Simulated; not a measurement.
# In2As3: what a guessed cell relaxes into, part 2 of 3

The task: take a trial cell of In2As3 to zero force and stress.

DFT PBE, scalar-relativistic, plane waves, PAW. Earlier steps stand in the parts before.

### Step 4. Another rough relaxation

The end of the coarse run is made exact in the group found at a tolerance of 0.06 Å and reduced to its primitive cell.

Contents of input.yaml:

```yaml
crystal:
  lattice:
    - [4.0868658905, 0.0, 0.0]
    - [0.0, 4.0868658905, 0.0]
    - [0.0, 0.0, 7.4443709317]
  atoms:
    - { symbol: In, position: [0.5, 0.0, 0.3553842269] }
    - { symbol: In, position: [0.0, 0.5, 0.6446157731] }
    - { symbol: As, position: [0.0, 0.5, 0.2332994983] }
    - { symbol: As, position: [0.5, 0.0, 0.7667005017] }
    - { symbol: As, position: [0.5, 0.5, 0.0] }
basis:
  ecutwfc: 420
kpoints:
  mp_grid: { grid: [4, 4, 4] }
hamiltonian:
  xc: pbe
scf:
  occupations: { method: gaussian, width: 0.1 }
  lower_state_search: "off"
output:
  forces: true
  stress: true
  eigenvalues: true
relax:
  adjacent_minimum: "off"
  f_tol: 0.04
  max_steps: 70
  cell: { stress_tol: 0.4 }
```

The run is started by

```bash
$ dft run input.yaml --threads 1 --pin off --max-ram 2560MiB --backend cpu --events-out ev --progress --plain --runs-dir out
```

Output:

```text
Warning: RAYON_NUM_THREADS=1 ignored (pool sized by the plan → 1); use --threads N
Engine: dft, x86_64-unknown-linux-gnu
Pseudopotentials: kind: paw
Pseudopotential: In, paw, valence charge 13, recommended cutoff 420 eV (normal), In.paw
Pseudopotential: As, paw, valence charge 15, recommended cutoff 420 eV (normal), As.paw
Functional definition: PBE
  parameter kappa = 0.804
  parameter beta = 0.06672455060314922
  exchange = pbe_x(kappa = kappa, mu = beta*pi^2/3)
  correlation = pbe_c(beta = beta)
Crystal: 5 atoms, lattice volume = 124.339 Å³
Basis set: ecut = 420 eV, 2433 PW (Γ), exchange–correlation on 60×60×100 points (8 copies of the dense FFT grid, shifted against one another)
Bands: 43, of which v1, the nominal top of the filled ones, is band 36 counted from 1 (35 counted from 0)
Symmetry: 8 space group operations
Space group: P-4m2 (ITA 115), of the structure as read, at distance tolerance 5.0e-5 Å
k-points: 18 of 64 (time reversal used)
Non-local potential: In, projectors of the file, l = 0: 2, l = 1: 2, l = 2: 2, l = 3: 2
Non-local potential: As, projectors of the file, l = 0: 2, l = 1: 2, l = 2: 3, l = 3: 1
PAW form: soft (Blöchl's): semilocal exchange-correlation on the pseudo side does not see the compensation charge
PAW one-centre angular grid: In, 590 points (default); XC on 64 Gauss nodes
PAW one-centre angular grid: As, 590 points (default); XC on 64 Gauss nodes
Initial density: superposition of atomic densities (neutral atoms: chi_scale 0, normalization atom), corrected by the library's trained network
Initial wavefunctions: pseudopotential atomic-orbital guess
Functional: x = pbe(κ = 0.804, μ = 0.2195149727645171), c = pbe(β = 0.06672455060314922)
SCF iter   1: F=—  HF=-25763.538430 eV  |F-HF|=—  |Δ(HF+E_count)|=         —  Δρ=2.72e-3  dr2=1.80e-2  ethr=1.77e-3  ⟨swp⟩=6.8  Hψ=2920  notcnv=0
preconditioner: auto → LDOS  [metal: Δε(μ)=0.077 eV  Ē_g=12.671 eV  σ=0.100 eV  W_gap=0.41  n_scr=36 (ndim 8)  ℏωp=21.3 eV  f_vac=0.025  D(μ)=3.49/eV (n_scr^D=20)  β→1.0]
SCF iter   2: F=—  HF=-25763.532634 eV  |F-HF|=—  |Δ(HF+E_count)|=   5.80e-3  Δρ=1.12e-3  dr2=1.75e-3  ethr=2.54e-5  ⟨swp⟩=2.7  Hψ=1396  notcnv=0
SCF iter   3: F=—  HF=-25763.532454 eV  |F-HF|=—  |Δ(HF+E_count)|=   1.80e-4  Δρ=6.64e-4  dr2=8.59e-4  ethr=2.46e-6  ⟨swp⟩=2.0  Hψ=1289  notcnv=0
SCF iter   4: F=—  HF=-25763.532204 eV  |F-HF|=—  |Δ(HF+E_count)|=   2.50e-4  Δρ=1.19e-4  dr2=4.54e-5  ethr=1.21e-6  ⟨swp⟩=2.0  Hψ=1105  notcnv=0
SCF iter   5: F=—  HF=-25763.532201 eV  |F-HF|=—  |Δ(HF+E_count)|=   2.83e-6  Δρ=4.13e-5  dr2=6.67e-6  ethr=6.40e-8  ⟨swp⟩=2.0  Hψ=1082  notcnv=0
SCF iter   6: F=—  HF=-25763.532200 eV  |F-HF|=—  |Δ(HF+E_count)|=   1.18e-6  Δρ=1.54e-5  dr2=6.20e-7  ethr=9.39e-9  ⟨swp⟩=2.0  Hψ=1107  notcnv=0
SCF iter   7: F=-25763.532200 eV  HF=-25763.532200 eV  |F-HF|=4.57e-8  |Δ(HF+E_count)|=   3.05e-8  Δρ=4.55e-6  dr2=5.37e-8  ethr=1.41e-10  ⟨swp⟩=8.3  Hψ=3346  notcnv=0
SCF 1 converged in 7 iterations: F = -25763.532200 eV  dr2 = 5.37e-8
relax step   1: F+E_penalty+E_count = -25763.53219954 eV  Δ(F+E_penalty+E_count) = +0.000e0 eV  max|allowed force component| = 1.553e-1 eV/Å  Δτ_max = 0.0000 Å  P = +0.226 GPa  Ω = 124.339 Å³  (7 SCF iters, dr2 threshold 1.00e-7 eV, accepted)
Crystal: 5 atoms, lattice volume = 125.317 Å³
Initial density: handed on by an earlier stage of this run
Initial wavefunctions: those handed on with the density
iter 1 solved again at ethr=2.67e-5 eV; its pass at ethr=3.10e-3 eV (dr2=1.89e-2 eV) is discarded
SCF iter   1: F=—  HF=-25763.550252 eV  |F-HF|=—  |Δ(HF+E_count)|=         —  Δρ=2.29e-3  dr2=1.87e-2  ethr=2.67e-5  ⟨swp⟩=2.0  Hψ=3407  notcnv=0
preconditioner: auto → LDOS  [insulator: Δε(μ)=0.140 eV  Ē_g=12.669 eV  σ=0.100 eV  W_gap=0.51  n_scr=36 (ndim 8)  ℏωp=21.2 eV  f_vac=0.024  D(μ)=2.71/eV (n_scr^D=16)  ε∞_Penn≈3.8  β→1.0]
SCF iter   2: F=—  HF=-25763.549184 eV  |F-HF|=—  |Δ(HF+E_count)|=   1.07e-3  Δρ=2.19e-3  dr2=8.57e-3  ethr=2.64e-5  ⟨swp⟩=2.0  Hψ=1277  notcnv=0
SCF iter   3: F=—  HF=-25763.546426 eV  |F-HF|=—  |Δ(HF+E_count)|=   2.76e-3  Δρ=2.39e-4  dr2=2.60e-4  ethr=1.21e-5  ⟨swp⟩=2.0  Hψ=1147  notcnv=0
SCF iter   4: F=—  HF=-25763.546415 eV  |F-HF|=—  |Δ(HF+E_count)|=   1.07e-5  Δρ=7.62e-5  dr2=2.41e-5  ethr=3.66e-7  ⟨swp⟩=2.4  Hψ=1069  notcnv=0
SCF iter   5: F=—  HF=-25763.546410 eV  |F-HF|=—  |Δ(HF+E_count)|=   5.45e-6  Δρ=2.24e-5  dr2=6.28e-7  ethr=3.39e-8  ⟨swp⟩=2.0  Hψ=1418  notcnv=0
SCF iter   6: F=-25763.546410 eV  HF=-25763.546410 eV  |F-HF|=1.43e-8  |Δ(HF+E_count)|=   2.73e-8  Δρ=6.51e-6  dr2=6.53e-8  ethr=7.04e-10  ⟨swp⟩=6.1  Hψ=3368  notcnv=0
SCF 2 converged in 6 iterations: F = -25763.546410 eV  dr2 = 6.53e-8
relax step   2: F+E_penalty+E_count = -25763.54640952 eV  Δ(F+E_penalty+E_count) = -1.421e-2 eV  max|allowed force component| = 7.322e-2 eV/Å  Δτ_max = 0.0505 Å  P = -0.027 GPa  Ω = 125.317 Å³  energy of the carried Pulay correction = -1.927e-4 eV  (6 SCF iters, dr2 threshold 5.00e-7 eV, accepted)
Crystal: 5 atoms, lattice volume = 125.448 Å³
Basis set: ecut = 420 eV, 2417 PW (Γ), exchange–correlation on 60×60×100 points (8 copies of the dense FFT grid, shifted against one another)
iter 1 solved again at ethr=4.40e-5 eV; its pass at ethr=3.10e-3 eV (dr2=3.12e-2 eV) is discarded
SCF iter   1: F=—  HF=-25763.561417 eV  |F-HF|=—  |Δ(HF+E_count)|=         —  Δρ=3.17e-3  dr2=3.14e-2  ethr=4.40e-5  ⟨swp⟩=1.0  Hψ=3598  notcnv=0
preconditioner: auto → LDOS  [metal: Δε(μ)=0.043 eV  Ē_g=12.676 eV  σ=0.100 eV  W_gap=0.23  n_scr=36 (ndim 8)  ℏωp=21.2 eV  f_vac=0.024  D(μ)=2.38/eV (n_scr^D=16)  β→1.0]
SCF iter   2: F=—  HF=-25763.560664 eV  |F-HF|=—  |Δ(HF+E_count)|=   7.53e-4  Δρ=3.12e-3  dr2=2.18e-2  ethr=4.40e-5  ⟨swp⟩=2.0  Hψ=1278  notcnv=0
SCF iter   3: F=—  HF=-25763.554627 eV  |F-HF|=—  |Δ(HF+E_count)|=   6.04e-3  Δρ=3.20e-4  dr2=1.50e-4  ethr=3.07e-5  ⟨swp⟩=2.0  Hψ=1147  notcnv=0
SCF iter   4: F=—  HF=-25763.554655 eV  |F-HF|=—  |Δ(HF+E_count)|=   2.82e-5  Δρ=8.22e-5  dr2=1.86e-5  ethr=2.12e-7  ⟨swp⟩=2.0  Hψ=1419  notcnv=0
SCF iter   5: F=—  HF=-25763.554650 eV  |F-HF|=—  |Δ(HF+E_count)|=   5.78e-6  Δρ=2.00e-5  dr2=6.38e-7  ethr=2.62e-8  ⟨swp⟩=2.0  Hψ=1420  notcnv=0
SCF iter   6: F=-25763.554650 eV  HF=-25763.554650 eV  |F-HF|=4.62e-9  |Δ(HF+E_count)|=   2.24e-7  Δρ=5.47e-6  dr2=5.13e-8  ethr=4.72e-10  ⟨swp⟩=6.3  Hψ=3406  notcnv=0
SCF 3 converged in 6 iterations: F = -25763.554650 eV  dr2 = 5.13e-8
relax step   3: F+E_penalty+E_count = -25763.55464990 eV  Δ(F+E_penalty+E_count) = -8.240e-3 eV  max|allowed force component| = 1.115e-1 eV/Å  Δτ_max = 0.0697 Å  P = -0.028 GPa  Ω = 125.448 Å³  energy of the carried Pulay correction = -2.184e-4 eV  (6 SCF iters, dr2 threshold 3.35e-7 eV, accepted)
[... 11 lines left out ...]
relax step   4: F+E_penalty+E_count = -25763.56156951 eV  Δ(F+E_penalty+E_count) = -6.920e-3 eV  max|allowed force component| = 8.220e-2 eV/Å  Δτ_max = 0.0830 Å  P = -0.974 GPa  Ω = 126.981 Å³  energy of the carried Pulay correction = -5.172e-4 eV  (6 SCF iters, dr2 threshold 5.00e-7 eV, accepted)
[... 11 lines left out ...]
relax step   5: F+E_penalty+E_count = -25763.57199077 eV  Δ(F+E_penalty+E_count) = -1.042e-2 eV  max|allowed force component| = 1.061e-1 eV/Å  Δτ_max = 0.0360 Å  P = -0.367 GPa  Ω = 125.155 Å³  energy of the carried Pulay correction = -1.609e-4 eV  (6 SCF iters, dr2 threshold 5.00e-7 eV, accepted)
[... 11 lines left out ...]
relax step   6: F+E_penalty+E_count = -25763.57210036 eV  Δ(F+E_penalty+E_count) = -1.096e-4 eV  max|allowed force component| = 8.151e-2 eV/Å  Δτ_max = 0.0564 Å  P = +0.534 GPa  Ω = 122.768 Å³  energy of the carried Pulay correction = +3.128e-4 eV  (6 SCF iters, dr2 threshold 5.00e-7 eV, rejected (line search))
[... 12 lines left out ...]
relax step   7: F+E_penalty+E_count = -25763.57691510 eV  Δ(F+E_penalty+E_count) = -4.924e-3 eV  max|allowed force component| = 1.742e-2 eV/Å  Δτ_max = 0.0273 Å  P = +0.025 GPa  Ω = 124.060 Å³  energy of the carried Pulay correction = +5.528e-5 eV  (7 SCF iters, accepted)
Basis set: ecut = 420 eV, 2415 PW (Γ), exchange–correlation on 60×60×96 points (8 copies of the dense FFT grid, shifted against one another)
Initial wavefunctions: pseudopotential atomic-orbital guess (no wavefunctions were taken with the density)
iter 1 solved again at ethr=2.04e-7 eV; its pass at ethr=3.10e-3 eV (dr2=1.45e-4 eV) is discarded
SCF iter   1: F=—  HF=-25763.576924 eV  |F-HF|=—  |Δ(HF+E_count)|=         —  Δρ=4.65e-5  dr2=3.69e-7  ethr=2.04e-7  ⟨swp⟩=2.4  Hψ=4512  notcnv=0
preconditioner: auto → LDOS  [insulator: Δε(μ)=0.184 eV  Ē_g=12.736 eV  σ=0.100 eV  W_gap=0.52  n_scr=36 (ndim 8)  ℏωp=21.3 eV  f_vac=0.027  D(μ)=0.86/eV (n_scr^D=2)  ε∞_Penn≈3.8  β→1.0]
SCF iter   2: F=—  HF=-25763.576955 eV  |F-HF|=—  |Δ(HF+E_count)|=   3.03e-5  Δρ=4.01e-6  dr2=1.31e-8  ethr=5.20e-10  ⟨swp⟩=2.0  Hψ=1162  notcnv=0
SCF iter   3: F=—  HF=-25763.576955 eV  |F-HF|=—  |Δ(HF+E_count)|=  1.13e-10  Δρ=2.42e-6  dr2=8.09e-9  ethr=4.51e-12  ⟨swp⟩=7.5  Hψ=3662  notcnv=0
SCF iter   4: F=-25763.576955 eV  HF=-25763.576955 eV  |F-HF|=3.49e-10  |Δ(HF+E_count)|=   3.90e-9  Δρ=4.88e-7  dr2=3.23e-10  ethr=4.51e-12  ⟨swp⟩=2.4  Hψ=2893  notcnv=0
SCF 8 converged in 4 iterations: F = -25763.576955 eV  dr2 = 3.23e-10
relax step   8: F+E_penalty+E_count = -25763.57695457 eV  Δ(F+E_penalty+E_count) = -3.947e-5 eV  max|allowed force component| = 1.737e-2 eV/Å  Δτ_max = 0.0000 Å  P = +0.024 GPa  Ω = 124.060 Å³  stress off target by 5.03e-2 GPa  SCF on the basis re-selected at this cell (its energy is not comparable with the rows above)  (4 SCF iters)
basis re-selected at this cell: Δ(F+E_penalty+E_count) = -3.947e-5 eV, ΔP = -0.001 GPa vs the last step (what re-selecting the basis moved, of the pressure what is left beyond the Pulay correction that the steps carried, after the strain that the cell walked since its last selection, with what the two solves' SCF thresholds leave and, on support functions, any second-order correction that the steps lacked; it is no measure of the basis error at this ecutwfc). The dense FFT grid was sized anew with the basis: this SCF ran on 30×30×48 points, the steps before it on 30×30×50, so part of this shift can come from that change (see relax.cell in the input reference). This SCF's stress stands 5.03e-2 GPa from its target on what of the cell is left free (relax.cell.stress_tol is 4.00e-1 GPa) and its largest allowed force component is 1.74e-2 eV/Å (relax.f_tol is 4.00e-2 eV/Å): within both
SCF converged after 4 iterations
Free energy (F): -25763.576955 eV
Harris-Foulkes:  -25763.576955 eV  (|F-HF|=3.49e-10)
Internal energy: -25763.572663 eV  (E = F + TS)
E sigma→0 (E₀):  -25763.574809 eV
Entropy (-TS):   -0.004291 eV (-0.858 meV/atom)
Fermi energy:    9.502986 eV
--- Per-component energies (eV) ---
  E_band       = -805.789479
  E_kinetic    = 787.886831
  E_local      = -7642.374848  (includes V_loc(G=0)·N_el)
  E_nonlocal   = -1279.956309
  E_hartree    = 3831.809310
  E_xc         = -668.232116
  E_vxc        = -435.669379  (∫ρ·V_xc dr)
  E_paw        = -13808.306990  (= ΣΔE_a)
  E_vpaw       = 100.705147  (= ΣTr[D̂ρ^β])
  E_aug_tail   = 0.000074  (compensation charges beyond the density's cutoff)
  E_ewald      = -6984.398615
  E_smearing   = -0.004291  (= −TS)
  E_closure    = 0.000000  (closes the sum)
  Σ components = -25763.576955   (vs F -25763.576955, Δ=0.00e0)
--- Forces (eV/Å), atoms counted from 1 ---
  atom   1  In     0.00000000    -0.00000000     0.01737010
  atom   2  In     0.00000000    -0.00000000    -0.01737010
  atom   3  As     0.00000000    -0.00000000     0.00270721
  atom   4  As     0.00000000    -0.00000000    -0.00270721
  atom   5  As    -0.00000000     0.00000000     0.00000000
  max |Σ_I F_I| component: 1.60e-16 eV/Å
--- Stress (GPa, compression-positive) ---
        0.050255       0.000000      -0.000000
        0.000000       0.050255       0.000000
       -0.000000       0.000000      -0.027623
  P = ⅓ Tr σ = 0.0243 GPa (0.243 kbar)
--- Band table (eV; the first three rows and the last of 18) ---
  k-point 0: bands = ["-26.7769", "-26.7705", "-26.7705", "-26.7404", "-26.7373", "-26.3041", "-26.3035", "-26.3008", "-26.3008", "-26.2520", "-26.2519", "-26.2270", "-26.2270", "-26.2177", "-26.2171", "-5.1381", "-5.0368", "-5.0071", "-5.0071", "-5.0009", "-4.9874", "-4.9833", "-4.9554", "-4.9386", "-4.9386", "-3.7287", "-1.5834", "0.1248", "5.3196", "5.9403", "6.0480", "6.0480", "7.7316", "8.1598", "8.1598", "9.2490", "10.2210", "10.3134", "10.3134", "12.7745", "14.1506", "14.2276", "15.3178"]
  k-point 1: bands = ["-26.7769", "-26.7705", "-26.7705", "-26.7404", "-26.7373", "-26.3041", "-26.3035", "-26.3008", "-26.3008", "-26.2521", "-26.2519", "-26.2270", "-26.2270", "-26.2177", "-26.2171", "-5.1359", "-5.0321", "-5.0059", "-5.0059", "-5.0008", "-4.9901", "-4.9846", "-4.9555", "-4.9401", "-4.9401", "-3.6332", "-1.9843", "0.6373", "4.8338", "6.1582", "6.1582", "6.1771", "7.7013", "7.8134", "7.8134", "8.8440", "10.7103", "10.7103", "11.0527", "12.4061", "13.9425", "14.2535", "15.1998"]
  k-point 2: bands = ["-26.7769", "-26.7705", "-26.7705", "-26.7404", "-26.7373", "-26.3041", "-26.3035", "-26.3008", "-26.3008", "-26.2521", "-26.2519", "-26.2271", "-26.2271", "-26.2177", "-26.2171", "-5.1336", "-5.0271", "-5.0046", "-5.0046", "-5.0007", "-4.9927", "-4.9868", "-4.9555", "-4.9416", "-4.9416", "-3.5058", "-2.3264", "1.1075", "4.3816", "6.3054", "6.3054", "6.8180", "6.8415", "7.4845", "7.4845", "9.1436", "11.0772", "11.0772", "11.7024", "12.2857", "12.8132", "14.9848", "14.9848"]
  k-point 17: bands = ["-26.7760", "-26.7696", "-26.7696", "-26.7402", "-26.7376", "-26.3032", "-26.3032", "-26.3030", "-26.3015", "-26.2523", "-26.2523", "-26.2272", "-26.2270", "-26.2164", "-26.2164", "-5.1482", "-5.1482", "-5.0503", "-5.0153", "-5.0088", "-4.9726", "-4.9726", "-4.9342", "-4.9245", "-4.9245", "-1.4904", "-0.8336", "-0.8336", "3.7650", "4.2540", "4.2540", "5.5023", "6.1883", "7.7199", "8.2025", "8.2025", "9.3740", "9.3740", "10.0132", "13.4670", "14.0529", "15.6312", "16.5494"]
--- Relaxed structure (7 steps of the walk, 6 accepted, 1 SCFs on fresh bases) ---
  F+E_penalty+E_count = -25763.57695457 eV   max|allowed force component| = 1.737e-2 eV/Å   (the final SCF, on the basis selected at the relaxed cell)
  cell:  # Å, volume = 124.0603 Å³
    - [4.168803318693135, 0.0, -1.2615891151786705e-32]
    - [0.0, 4.168803318693135, 0.0]
    - [-2.2980292450056888e-32, 0.0, 7.138549569495505]
  atoms:
    - { symbol: In, position: [0.5, 0.0, 0.3321524060573185] }
    - { symbol: In, position: [-2.945303926023266e-33, 0.5, 0.6678475939426818] }
    - { symbol: As, position: [6.361856480210258e-34, 0.5, 0.25176461861765187] }
    - { symbol: As, position: [0.5, 0.0, 0.7482353813823485] }
    - { symbol: As, position: [0.5, 0.5, 1.8641988604731337e-19] }
```

Run time: 54 s. Hardware: 1 thread of Intel Xeon 6975P-C (Granite Rapids), shared host; peak memory 0.47 GiB.

The steps of the relaxation:

| step | E - E(step 1) (eV/cell) | largest force component (eV/Å) | pressure (GPa) | volume (Å³) |
| --- | --- | --- | --- | --- |
| 1 | 0.0000 | 0.1553 | 0.23 | 124.34 |
| 2 | -0.0142 | 0.0732 | -0.03 | 125.32 |
| 3 | -0.0224 | 0.1115 | -0.03 | 125.45 |
| 4 | -0.0294 | 0.0822 | -0.97 | 126.98 |
| 5 | -0.0398 | 0.1061 | -0.37 | 125.16 |
| 6 | -0.0399 | 0.0815 | 0.53 | 122.77 |
| 7 | -0.0447 | 0.0174 | 0.02 | 124.06 |
| 8 | -0.0448 | 0.0174 | 0.02 | 124.06 |

Step 1 is the start. Step 8 repeats the geometry before it on a plane-wave basis chosen anew for that cell, so its energy need not be comparable with the rows above. Step 6 was tried and not accepted.

|  | before | after | change |
| --- | --- | --- | --- |
| a (Å) | 4.087 | 4.169 | +2.0 % |
| b (Å) | 4.087 | 4.169 | +2.0 % |
| c (Å) | 7.444 | 7.139 | -4.1 % |
| volume (Å³/atom) | 24.87 | 24.81 | -0.2 % |
| shortest distance (Å) | 2.682 | 2.752 | +2.6 % |
| space group (0.01 Å) | P-4m2 | P-4m2 | same |

The run keeps the 8 symmetry operations of the start, so it could not have lowered the symmetry.

(Continued in part 3 of 3.)
